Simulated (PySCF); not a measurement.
# Solver options tried on GaF⁺, part 2 of 3

PySCF 2.14.0; each run moves one setting of the base script, with the edits that it forces. Earlier steps stand in the parts before.

### 4 Convergence threshold 1e-16 hartree

Edit 2 changes convergence threshold: default → 1e-16 hartree.

input.py

```python
from pyscf import gto, scf, mcscf

mol = gto.M(
    atom='Ga 0 0 0; F 0 0 1.92',
    basis='jorge-dzp-dkh',
    charge=1,
    spin=1,
    verbose=4,
)
mf = scf.ROHF(mol)
mf = mf.sfx2c1e()
mf = mf.density_fit(auxbasis='def2-universal-jkfit')
mf.conv_tol = 1e-16
mf.kernel()
mc = mcscf.CASSCF(mf, 6, 5)
mc.kernel()
mc.analyze()
mf.dip_moment()
print('orbital energies (hartree):', mf.mo_energy[..., max(0, mol.nelec[1]-3):mol.nelec[0]+3].round(4))
```

Launch:

```sh
$ OMP_NUM_THREADS=1 python input.py
```

What it wrote:

```text
[... 27 set-up lines left out, the same as in an earlier log ...]
diis_space = 8
[... 1 set-up line left out, the same as in an earlier log ...]
SCF conv_tol = 1e-16
[... 8 set-up lines left out, the same as in an earlier log ...]
Set gradient conv threshold to 1e-08
[... 2 set-up lines left out, the same as in an earlier log ...]
init E= -2041.29216629254
  HOMO = -0.339599296841021  LUMO = 0.0329166423188196  gap/eV = 10.13668
cycle= 1 E= -2041.23488835439  delta_E= 0.0573  |g|= 0.572  |ddm|= 1.14
  HOMO = -0.545773183723486  LUMO = -0.23308827551097  gap/eV = 8.50859
cycle= 2 E= -2041.22719456146  delta_E= 0.00769  |g|= 0.728  |ddm|= 0.981
  HOMO = -0.563472673072581  LUMO = -0.213362263073803  gap/eV = 9.52699
cycle= 3 E= -2041.3250316976  delta_E= -0.0978  |g|= 0.0436  |ddm|= 0.407
  HOMO = -0.535114492937495  LUMO = -0.202915911700049  gap/eV = 9.03958
cycle= 4 E= -2041.32659875238  delta_E= -0.00157  |g|= 0.0261  |ddm|= 0.064
  HOMO = -0.533675751352822  LUMO = -0.202210103257786  gap/eV = 9.01964
cycle= 5 E= -2041.32699934012  delta_E= -0.000401  |g|= 0.0115  |ddm|= 0.0287
  HOMO = -0.532451621190799  LUMO = -0.202003828708855  gap/eV = 8.99194
cycle= 6 E= -2041.3272304299  delta_E= -0.000231  |g|= 0.00798  |ddm|= 0.0301
  HOMO = -0.53331822883996  LUMO = -0.202749747594871  gap/eV = 8.99523
cycle= 7 E= -2041.32731688128  delta_E= -8.65e-05  |g|= 0.00514  |ddm|= 0.0179
  HOMO = -0.533529578108811  LUMO = -0.203254317058439  gap/eV = 8.98725
cycle= 8 E= -2041.32737022032  delta_E= -5.33e-05  |g|= 0.00212  |ddm|= 0.0193
  HOMO = -0.533942751677381  LUMO = -0.203591849119919  gap/eV = 8.98931
cycle= 9 E= -2041.32738145536  delta_E= -1.12e-05  |g|= 0.000187  |ddm|= 0.0133
  HOMO = -0.533998681271709  LUMO = -0.203592747286939  gap/eV = 8.99080
cycle= 10 E= -2041.32738147831  delta_E= -2.3e-08  |g|= 2.57e-05  |ddm|= 0.000322
  HOMO = -0.533995778435465  LUMO = -0.203596086932722  gap/eV = 8.99063
cycle= 11 E= -2041.32738147866  delta_E= -3.49e-10  |g|= 5.86e-06  |ddm|= 9.67e-05
  HOMO = -0.533995601677133  LUMO = -0.203595357241056  gap/eV = 8.99065
cycle= 12 E= -2041.32738147873  delta_E= -6.73e-11  |g|= 6.97e-07  |ddm|= 3.56e-05
  HOMO = -0.533995356106197  LUMO = -0.203595354522715  gap/eV = 8.99064
cycle= 13 E= -2041.32738147873  delta_E= 9.09e-13  |g|= 2.61e-07  |ddm|= 3.9e-06
  HOMO = -0.533995412778387  LUMO = -0.203595387152757  gap/eV = 8.99064
cycle= 14 E= -2041.32738147873  delta_E= -2.73e-12  |g|= 6.3e-08  |ddm|= 7.02e-07
  HOMO = -0.533995414530607  LUMO = -0.20359538313411  gap/eV = 8.99064
cycle= 15 E= -2041.32738147873  delta_E= 4.55e-13  |g|= 3.28e-08  |ddm|= 1.88e-07
  HOMO = -0.533995413807523  LUMO = -0.203595378742021  gap/eV = 8.99064
cycle= 16 E= -2041.32738147873  delta_E= 4.55e-13  |g|= 7.33e-09  |ddm|= 1.91e-07
  HOMO = -0.533995413852213  LUMO = -0.203595378600942  gap/eV = 8.99064
cycle= 17 E= -2041.32738147873  delta_E= 4.55e-13  |g|= 7.25e-09  |ddm|= 9.21e-09
  HOMO = -0.533995413930658  LUMO = -0.203595378713927  gap/eV = 8.99064
cycle= 18 E= -2041.32738147873  delta_E=    0  |g|= 5.78e-09  |ddm|= 2.95e-09
  HOMO = -0.533995414287911  LUMO = -0.203595379035613  gap/eV = 8.99064
Extra cycle  E= -2041.32738147873  delta_E= -9.09e-13  |g|= 3.74e-09  |ddm|= 5.35e-09
converged SCF energy = -2041.32738147873

******** <class 'pyscf.mcscf.df.DFCASSCF'> ********
CAS (3e+2e, 6o), ncore = 17, nvir = 35
max_cycle_macro = 50
max_cycle_micro = 4
conv_tol = 1e-07
conv_tol_grad = None
orbital rotation max_stepsize = 0.02
orbital rotation threshold for CI restart = 0.01
augmented hessian ah_max_cycle = 30
augmented hessian ah_conv_tol = 1e-12
augmented hessian ah_linear dependence = 1e-14
augmented hessian ah_level shift = 1e-08
augmented hessian ah_start_tol = 2.5
augmented hessian ah_start_cycle = 3
augmented hessian ah_grad_trust_region = 3
kf_trust_region = 3
kf_interval = 4
ci_response_space = 4
ci_grad_trust_region = 3
with_dep4 0
natorb = False
canonicalization = True
sorting_mo_energy = False
ao2mo_level = 2
internal_rotation = False
******** <class 'pyscf.fci.direct_spin1.FCISolver'> ********
max. cycles = 50
conv_tol = 1e-08
davidson only = False
linear dependence = 1e-12
level shift = 0.001
max iter space = 12
nroots = 1
pspace_size = 400
spin = None
DFCASCI/DFCASSCF: density fitting for JK matrix and 2e integral transformation
CASCI E = -2041.32975611849  S^2 = 0.7500000
Set conv_tol_grad to 0.000316228
macro iter   1 ( 21 JK    4 micro), CASSCF E = -2041.34754043601  dE = -1.77843175e-02  S^2 = 0.7500000
               |grad[o]|=0.0138  |grad[c]|=0.0303  |ddm|=0.0744  |maxRot[o]|= 0.31
macro iter   2 ( 21 JK    4 micro), CASSCF E = -2041.36970536856  dE = -2.21649326e-02  S^2 = 0.7500000
               |grad[o]|=0.0616  |grad[c]|=0.0262  |ddm|=0.013  |maxRot[o]|= 0.31
macro iter   3 ( 20 JK    4 micro), CASSCF E = -2041.37451677909  dE = -4.81141053e-03  S^2 = 0.7500000
               |grad[o]|=0.023  |grad[c]|=0.00891  |ddm|=0.00631  |maxRot[o]|=0.291
macro iter   4 ( 10 JK    4 micro), CASSCF E = -2041.37457768334  dE = -6.09042525e-05  S^2 = 0.7500000
               |grad[o]|=0.0041  |grad[c]|=0.00151  |ddm|=0.00626  |maxRot[o]|=0.0328
macro iter   5 (  9 JK    4 micro), CASSCF E = -2041.37457963523  dE = -1.95188227e-06  S^2 = 0.7500000
               |grad[o]|=0.000882  |grad[c]|=0.000359  |ddm|=0.00182  |maxRot[o]|=0.00324
macro iter   6 (  3 JK    1 micro), CASSCF E = -2041.37457970310  dE = -6.78755896e-08  S^2 = 0.7500000
               |grad[o]|=0.000217  |grad[c]|=0.000181  |ddm|=0.000204  |maxRot[o]|=0.000325
1-step CASSCF converged in   6 macro ( 84 JK  21 micro) steps
CASSCF canonicalization
Density matrix diagonal elements [1.98148174 1.98148174 0.99611259 0.01804928 0.01804928 0.00482537]
CASSCF energy = -2041.37457970310
CASCI E = -2041.37457970310  E(CI) = -10.1218250531733  S^2 = 0.7500000
Natural occ [1.98259693 1.98259693 0.99718731 0.01693409 0.01693409 0.00375065]
Natural orbital (expansion on meta-Lowdin AOs) in CAS space
               #1        #2        #3        #4        #5
0 Ga 1s         -0.00000   0.00000  -0.00160   0.00000  -0.00000
0 Ga 2s          0.00000  -0.00000   0.01197  -0.00000   0.00000
0 Ga 3s         -0.00000   0.00000  -0.06805   0.00000  -0.00000
0 Ga 4s          0.00000  -0.00000   0.80196  -0.00000   0.00000
0 Ga 5s         -0.00000   0.00000  -0.04561   0.00000  -0.00000
0 Ga 6s         -0.00000   0.00000  -0.00530  -0.00000   0.00000
0 Ga 7s          0.00000  -0.00000   0.01196  -0.00000   0.00000
0 Ga 8s         -0.00000   0.00000  -0.01470   0.00000  -0.00000
0 Ga 2px        -0.00001   0.00000   0.00000   0.00001  -0.00007
0 Ga 2py        -0.00000  -0.00001  -0.00000  -0.00007  -0.00001
0 Ga 2pz        -0.00000   0.00000   0.00028   0.00000  -0.00000
0 Ga 3px         0.00105  -0.00015  -0.00000  -0.00023   0.00154
0 Ga 3py         0.00015   0.00105   0.00000   0.00154   0.00023
0 Ga 3pz         0.00000  -0.00000  -0.00204  -0.00000   0.00000
0 Ga 4px         0.16654  -0.02416  -0.00000  -0.06980   0.45824
0 Ga 4py         0.02416   0.16654   0.00000   0.45824   0.06980
0 Ga 4pz         0.00000  -0.00000  -0.37676  -0.00000   0.00000
0 Ga 5px        -0.00735   0.00107   0.00000  -0.00296   0.01946
0 Ga 5py        -0.00107  -0.00735  -0.00000   0.01946   0.00296
0 Ga 5pz        -0.00000   0.00000   0.05972   0.00000  -0.00000
0 Ga 6px        -0.00271   0.00039   0.00000  -0.00023   0.00149
0 Ga 6py        -0.00039  -0.00271  -0.00000   0.00149   0.00023
0 Ga 6pz        -0.00000   0.00000   0.01781   0.00000  -0.00000
0 Ga 7px        -0.00225   0.00033   0.00000  -0.00174   0.01145
0 Ga 7py        -0.00033  -0.00225  -0.00000   0.01145   0.00174
0 Ga 7pz        -0.00000   0.00000   0.02140   0.00000  -0.00000
0 Ga 3dxy        0.00000   0.00000  -0.00000   0.00000   0.00000
0 Ga 3dyz       -0.00136  -0.00940  -0.00000  -0.00035  -0.00005
0 Ga 3dz^2       0.00000  -0.00000   0.02883  -0.00000   0.00000
0 Ga 3dxz       -0.00940   0.00136   0.00000   0.00005  -0.00035
0 Ga 3dx2-y2     0.00000  -0.00000  -0.00000  -0.00000   0.00000
0 Ga 4dxy        0.00000   0.00000   0.00000   0.00000   0.00000
0 Ga 4dyz        0.00204   0.01408   0.00000   0.06716   0.01023
0 Ga 4dz^2       0.00000  -0.00000  -0.01233  -0.00000   0.00000
0 Ga 4dxz        0.01408  -0.00204  -0.00000  -0.01023   0.06716
0 Ga 4dx2-y2     0.00000  -0.00000   0.00000  -0.00000   0.00000
0 Ga 4f-3       -0.00000  -0.00000   0.00000   0.00000  -0.00000
0 Ga 4f-2       -0.00000  -0.00000  -0.00000  -0.00000  -0.00000
0 Ga 4f-1        0.00009   0.00061   0.00000   0.00336   0.00051
0 Ga 4f+0        0.00000  -0.00000  -0.00086  -0.00000   0.00000
0 Ga 4f+1        0.00061  -0.00009  -0.00000  -0.00051   0.00336
0 Ga 4f+2       -0.00000  -0.00000   0.00000   0.00000  -0.00000
0 Ga 4f+3       -0.00000   0.00000   0.00000  -0.00000  -0.00000
1 F 1s          -0.00000   0.00000   0.00008  -0.00000   0.00000
1 F 2s           0.00000  -0.00000   0.02449  -0.00000   0.00000
1 F 3s           0.00000  -0.00000   0.01076  -0.00000   0.00000
1 F 4s          -0.00000   0.00000  -0.00247   0.00000  -0.00000
1 F 2px          0.97505  -0.14146  -0.00000   0.01490  -0.09780
1 F 2py          0.14146   0.97505   0.00000  -0.09780  -0.01490
1 F 2pz         -0.00000   0.00000   0.44834  -0.00000   0.00000
1 F 3px          0.02108  -0.00306   0.00000  -0.13216   0.86760
1 F 3py          0.00306   0.02108  -0.00000   0.86760   0.13216
1 F 3pz         -0.00000   0.00000   0.02374   0.00000  -0.00000
1 F 3dxy         0.00000   0.00000  -0.00000   0.00000   0.00000
1 F 3dyz        -0.00167  -0.01149  -0.00000   0.00243   0.00037
1 F 3dz^2        0.00000  -0.00000  -0.00746   0.00000  -0.00000
1 F 3dxz        -0.01149   0.00167   0.00000  -0.00037   0.00243
1 F 3dx2-y2      0.00000  -0.00000   0.00000  -0.00000   0.00000
               #6
0 Ga 1s         -0.00027
0 Ga 2s          0.00220
0 Ga 3s         -0.01100
0 Ga 4s          0.18256
0 Ga 5s         -0.07309
0 Ga 6s          0.00843
0 Ga 7s          0.03418
0 Ga 8s         -0.00980
0 Ga 2px         0.00000
0 Ga 2py        -0.00000
0 Ga 2pz        -0.00021
0 Ga 3px        -0.00000
0 Ga 3py         0.00000
0 Ga 3pz         0.00069
0 Ga 4px        -0.00000
0 Ga 4py         0.00000
0 Ga 4pz         0.65529
0 Ga 5px         0.00000
0 Ga 5py        -0.00000
0 Ga 5pz        -0.18559
0 Ga 6px         0.00000
0 Ga 6py        -0.00000
0 Ga 6pz        -0.03817
0 Ga 7px         0.00000
0 Ga 7py        -0.00000
0 Ga 7pz        -0.08329
0 Ga 3dxy       -0.00000
0 Ga 3dyz        0.00000
0 Ga 3dz^2       0.01826
0 Ga 3dxz       -0.00000
0 Ga 3dx2-y2    -0.00000
0 Ga 4dxy       -0.00000
0 Ga 4dyz        0.00000
0 Ga 4dz^2       0.09537
0 Ga 4dxz       -0.00000
0 Ga 4dx2-y2    -0.00000
0 Ga 4f-3        0.00000
0 Ga 4f-2       -0.00000
0 Ga 4f-1        0.00000
0 Ga 4f+0        0.00399
0 Ga 4f+1       -0.00000
0 Ga 4f+2       -0.00000
0 Ga 4f+3        0.00000
1 F 1s           0.00025
1 F 2s           0.16839
1 F 3s          -0.01669
1 F 4s           0.00817
1 F 2px          0.00000
1 F 2py         -0.00000
1 F 2pz          0.26962
1 F 3px         -0.00000
1 F 3py          0.00000
1 F 3pz         -0.61337
1 F 3dxy        -0.00000
1 F 3dyz         0.00000
1 F 3dz^2        0.02369
1 F 3dxz        -0.00000
1 F 3dx2-y2      0.00000
<mo_coeff-mcscf|mo_coeff-hf>  1      1        1.00000000
<mo_coeff-mcscf|mo_coeff-hf>  2      2        1.00000000
<mo_coeff-mcscf|mo_coeff-hf>  3      3        0.99928945
<mo_coeff-mcscf|mo_coeff-hf>  4      4        0.99928945
<mo_coeff-mcscf|mo_coeff-hf>  5      5        1.00000000
<mo_coeff-mcscf|mo_coeff-hf>  6      6        1.00000000
<mo_coeff-mcscf|mo_coeff-hf>  7      7        0.99999998
<mo_coeff-mcscf|mo_coeff-hf>  8      8        0.99999127
<mo_coeff-mcscf|mo_coeff-hf>  9      9        0.99999127
<mo_coeff-mcscf|mo_coeff-hf>  10     10       0.99999994
<mo_coeff-mcscf|mo_coeff-hf>  11     11       0.99977462
<mo_coeff-mcscf|mo_coeff-hf>  12     12       0.99999977
<mo_coeff-mcscf|mo_coeff-hf>  13     13       0.99999977
<mo_coeff-mcscf|mo_coeff-hf>  14     14       0.99995915
<mo_coeff-mcscf|mo_coeff-hf>  15     15       0.99995915
<mo_coeff-mcscf|mo_coeff-hf>  16     16       0.99979260
<mo_coeff-mcscf|mo_coeff-hf>  17     17       0.99910012
<mo_coeff-mcscf|mo_coeff-hf>  18     18       0.99975542
<mo_coeff-mcscf|mo_coeff-hf>  19     19       0.99975542
<mo_coeff-mcscf|mo_coeff-hf>  20     20       0.99902735
<mo_coeff-mcscf|mo_coeff-hf>  21     21       0.43282296
<mo_coeff-mcscf|mo_coeff-hf>  21     28       0.66886130
<mo_coeff-mcscf|mo_coeff-hf>  21     29      -0.59061003
<mo_coeff-mcscf|mo_coeff-hf>  22     22       0.43282296
<mo_coeff-mcscf|mo_coeff-hf>  22     28       0.59061003
<mo_coeff-mcscf|mo_coeff-hf>  22     29       0.66886130
<mo_coeff-mcscf|mo_coeff-hf>  23     23       0.63792865
<mo_coeff-mcscf|mo_coeff-hf>  23     27       0.48257516
<mo_coeff-mcscf|mo_coeff-hf>  23     30      -0.56784602
<mo_coeff-mcscf|mo_coeff-hf>  24     21      -0.81250440
<mo_coeff-mcscf|mo_coeff-hf>  24     28       0.41494176
<mo_coeff-mcscf|mo_coeff-hf>  25     22      -0.81250440
<mo_coeff-mcscf|mo_coeff-hf>  25     29       0.41494176
<mo_coeff-mcscf|mo_coeff-hf>  26     24       0.97036153
<mo_coeff-mcscf|mo_coeff-hf>  27     23      -0.67904637
<mo_coeff-mcscf|mo_coeff-hf>  27     27       0.66263325
<mo_coeff-mcscf|mo_coeff-hf>  28     25       0.99934234
<mo_coeff-mcscf|mo_coeff-hf>  29     26       0.99934234
<mo_coeff-mcscf|mo_coeff-hf>  30     27       0.56182684
<mo_coeff-mcscf|mo_coeff-hf>  30     30       0.77508166
<mo_coeff-mcscf|mo_coeff-hf>  31     31       0.98794868
<mo_coeff-mcscf|mo_coeff-hf>  32     32       0.99999306
<mo_coeff-mcscf|mo_coeff-hf>  33     33       0.99999306
<mo_coeff-mcscf|mo_coeff-hf>  34     34       0.99049664
<mo_coeff-mcscf|mo_coeff-hf>  35     35       0.99049664
<mo_coeff-mcscf|mo_coeff-hf>  36     36       0.99269848
<mo_coeff-mcscf|mo_coeff-hf>  37     37       0.99999122
<mo_coeff-mcscf|mo_coeff-hf>  38     38       0.99999122
<mo_coeff-mcscf|mo_coeff-hf>  39     39       0.99997939
<mo_coeff-mcscf|mo_coeff-hf>  40     40       0.99997939
<mo_coeff-mcscf|mo_coeff-hf>  41     41       0.99921056
<mo_coeff-mcscf|mo_coeff-hf>  42     42       0.99999622
<mo_coeff-mcscf|mo_coeff-hf>  43     43       0.99999622
<mo_coeff-mcscf|mo_coeff-hf>  44     44       0.99998595
<mo_coeff-mcscf|mo_coeff-hf>  45     45       0.99998595
<mo_coeff-mcscf|mo_coeff-hf>  46     46       0.99999458
<mo_coeff-mcscf|mo_coeff-hf>  47     47       0.99999458
<mo_coeff-mcscf|mo_coeff-hf>  48     48       0.99999998
<mo_coeff-mcscf|mo_coeff-hf>  49     49       0.99960455
<mo_coeff-mcscf|mo_coeff-hf>  50     50       0.99960455
<mo_coeff-mcscf|mo_coeff-hf>  51     51       0.99999999
<mo_coeff-mcscf|mo_coeff-hf>  52     52       0.99999999
<mo_coeff-mcscf|mo_coeff-hf>  53     53       0.99999988
<mo_coeff-mcscf|mo_coeff-hf>  54     54       0.99897481
<mo_coeff-mcscf|mo_coeff-hf>  55     55       0.99897481
<mo_coeff-mcscf|mo_coeff-hf>  56     56       1.00000000
<mo_coeff-mcscf|mo_coeff-hf>  57     57       1.00000000
<mo_coeff-mcscf|mo_coeff-hf>  58     58       1.00000000
** Largest CI components **
  [alpha occ-orbitals] [beta occ-orbitals]            CI coefficient
  [0 1 2]              [0 1]                          -0.988772319882
 ** Mulliken pop on meta-lowdin orthogonal AOs  **
 ** Mulliken pop  **
pop of  0 Ga 1s           1.99999
pop of  0 Ga 2s           1.99981
pop of  0 Ga 3s           1.99436
pop of  0 Ga 4s           1.22876
pop of  0 Ga 5s           0.00924
pop of  0 Ga 6s           0.00006
pop of  0 Ga 7s           0.00092
pop of  0 Ga 8s           0.00072
pop of  0 Ga 2px          2.00000
pop of  0 Ga 2py          2.00000
pop of  0 Ga 2pz          2.00000
pop of  0 Ga 3px          1.99998
pop of  0 Ga 3py          1.99998
pop of  0 Ga 3pz          1.99999
pop of  0 Ga 4px          0.05985
pop of  0 Ga 4py          0.05985
pop of  0 Ga 4pz          0.25770
pop of  0 Ga 5px          0.00012
pop of  0 Ga 5py          0.00012
pop of  0 Ga 5pz          0.00761
pop of  0 Ga 6px          0.00002
pop of  0 Ga 6py          0.00002
pop of  0 Ga 6pz          0.00061
pop of  0 Ga 7px          0.00001
pop of  0 Ga 7py          0.00001
pop of  0 Ga 7pz          0.00104
pop of  0 Ga 3dxy         1.99998
pop of  0 Ga 3dyz         1.99985
pop of  0 Ga 3dz^2        1.99814
pop of  0 Ga 3dxz         1.99985
pop of  0 Ga 3dx2-y2      1.99998
pop of  0 Ga 4dxy         0.00002
pop of  0 Ga 4dyz         0.00051
pop of  0 Ga 4dz^2        0.00113
pop of  0 Ga 4dxz         0.00051
pop of  0 Ga 4dx2-y2      0.00002
pop of  0 Ga 4f-3         0.00000
pop of  0 Ga 4f-2         0.00000
pop of  0 Ga 4f-1         0.00000
pop of  0 Ga 4f+0         0.00000
pop of  0 Ga 4f+1         0.00000
pop of  0 Ga 4f+2         0.00000
pop of  0 Ga 4f+3         0.00000
pop of  1 F 1s            2.00000
pop of  1 F 2s            1.90345
pop of  1 F 3s            0.00025
pop of  1 F 4s            0.00004
pop of  1 F 2px           1.92494
pop of  1 F 2py           1.92494
pop of  1 F 2pz           1.59320
pop of  1 F 3px           0.01398
pop of  1 F 3py           0.01398
pop of  1 F 3pz           0.00316
pop of  1 F 3dxy          0.00000
pop of  1 F 3dyz          0.00027
pop of  1 F 3dz^2         0.00075
pop of  1 F 3dxz          0.00027
pop of  1 F 3dx2-y2       0.00000
 ** Mulliken atomic charges  **
charge of    0Ga =      1.37924
charge of    1F =     -0.37924
Mulliken spin population analysis on meta-Lowdin AOs:
 ** Mulliken pop on meta-lowdin orthogonal AOs  **
 ** Mulliken pop  **
pop of  0 Ga 1s           0.00000
pop of  0 Ga 2s           0.00014
pop of  0 Ga 3s           0.00461
pop of  0 Ga 4s           0.64100
pop of  0 Ga 5s           0.00209
pop of  0 Ga 6s           0.00003
pop of  0 Ga 7s           0.00015
pop of  0 Ga 8s           0.00022
pop of  0 Ga 2px         -0.00000
pop of  0 Ga 2py         -0.00000
pop of  0 Ga 2pz          0.00000
pop of  0 Ga 3px         -0.00000
pop of  0 Ga 3py         -0.00000
pop of  0 Ga 3pz          0.00000
pop of  0 Ga 4px         -0.00057
pop of  0 Ga 4py         -0.00057
pop of  0 Ga 4pz          0.14309
pop of  0 Ga 5px          0.00000
pop of  0 Ga 5py          0.00000
pop of  0 Ga 5pz          0.00367
pop of  0 Ga 6px          0.00000
pop of  0 Ga 6py          0.00000
pop of  0 Ga 6pz          0.00032
pop of  0 Ga 7px          0.00000
pop of  0 Ga 7py          0.00000
pop of  0 Ga 7pz          0.00048
pop of  0 Ga 3dxy        -0.00000
pop of  0 Ga 3dyz        -0.00000
pop of  0 Ga 3dz^2        0.00083
pop of  0 Ga 3dxz        -0.00000
pop of  0 Ga 3dx2-y2     -0.00000
pop of  0 Ga 4dxy        -0.00000
pop of  0 Ga 4dyz        -0.00001
pop of  0 Ga 4dz^2        0.00018
pop of  0 Ga 4dxz        -0.00001
pop of  0 Ga 4dx2-y2     -0.00000
pop of  0 Ga 4f-3         0.00000
pop of  0 Ga 4f-2        -0.00000
pop of  0 Ga 4f-1        -0.00000
pop of  0 Ga 4f+0         0.00000
pop of  0 Ga 4f+1        -0.00000
pop of  0 Ga 4f+2        -0.00000
pop of  0 Ga 4f+3         0.00000
pop of  1 F 1s            0.00000
pop of  1 F 2s            0.00068
pop of  1 F 3s            0.00012
pop of  1 F 4s            0.00001
pop of  1 F 2px           0.00088
pop of  1 F 2py           0.00088
pop of  1 F 2pz           0.20046
pop of  1 F 3px          -0.00026
pop of  1 F 3py          -0.00026
pop of  1 F 3pz           0.00176
pop of  1 F 3dxy         -0.00000
pop of  1 F 3dyz          0.00000
pop of  1 F 3dz^2         0.00006
pop of  1 F 3dxz          0.00000
pop of  1 F 3dx2-y2      -0.00000
 ** Mulliken atomic charges  **
charge of    0Ga =     30.20432
charge of    1F =      8.79568
spop of 0 Ga 1s         0.00000
spop of 0 Ga 2s         0.00014
spop of 0 Ga 3s         0.00461
spop of 0 Ga 4s         0.64100
spop of 0 Ga 5s         0.00209
spop of 0 Ga 6s         0.00003
spop of 0 Ga 7s         0.00015
spop of 0 Ga 8s         0.00022
spop of 0 Ga 2px       -0.00000
spop of 0 Ga 2py       -0.00000
spop of 0 Ga 2pz        0.00000
spop of 0 Ga 3px       -0.00000
spop of 0 Ga 3py       -0.00000
spop of 0 Ga 3pz        0.00000
spop of 0 Ga 4px       -0.00057
spop of 0 Ga 4py       -0.00057
spop of 0 Ga 4pz        0.14309
spop of 0 Ga 5px        0.00000
spop of 0 Ga 5py        0.00000
spop of 0 Ga 5pz        0.00367
spop of 0 Ga 6px        0.00000
spop of 0 Ga 6py        0.00000
spop of 0 Ga 6pz        0.00032
spop of 0 Ga 7px        0.00000
spop of 0 Ga 7py        0.00000
spop of 0 Ga 7pz        0.00048
spop of 0 Ga 3dxy      -0.00000
spop of 0 Ga 3dyz      -0.00000
spop of 0 Ga 3dz^2      0.00083
spop of 0 Ga 3dxz      -0.00000
spop of 0 Ga 3dx2-y2   -0.00000
spop of 0 Ga 4dxy      -0.00000
spop of 0 Ga 4dyz      -0.00001
spop of 0 Ga 4dz^2      0.00018
spop of 0 Ga 4dxz      -0.00001
spop of 0 Ga 4dx2-y2   -0.00000
spop of 0 Ga 4f-3       0.00000
spop of 0 Ga 4f-2      -0.00000
spop of 0 Ga 4f-1      -0.00000
spop of 0 Ga 4f+0       0.00000
spop of 0 Ga 4f+1      -0.00000
spop of 0 Ga 4f+2      -0.00000
spop of 0 Ga 4f+3       0.00000
spop of 1 F 1s          0.00000
spop of 1 F 2s          0.00068
spop of 1 F 3s          0.00012
spop of 1 F 4s          0.00001
spop of 1 F 2px         0.00088
spop of 1 F 2py         0.00088
spop of 1 F 2pz         0.20046
spop of 1 F 3px        -0.00026
spop of 1 F 3py        -0.00026
spop of 1 F 3pz         0.00176
spop of 1 F 3dxy       -0.00000
spop of 1 F 3dyz        0.00000
spop of 1 F 3dz^2       0.00006
spop of 1 F 3dxz        0.00000
spop of 1 F 3dx2-y2    -0.00000
Mulliken atomic spins:
spin of  0Ga =      0.79568
spin of  1F =      0.20432
Dipole moment(X, Y, Z, Debye): -0.00000, -0.00000, -3.66064
orbital energies (hartree): [-0.8396 -0.8212 -0.8212 -0.534  -0.2036 -0.2036 -0.0883]
```

Wall time 10 s (1 thread of Arm Neoverse V1, shared host).

Result: E(SCF) = -2041.327381 Eh (no change), 18 cycles, E(CAS) − E(SCF) = -0.04720 Eh.

Natural occupations of the active orbitals: 1.98, 1.98, 1.00, 0.02, 0.02, 0.00. All lie within 0.1 of a whole number.

(Continued in part 3 of 3.)
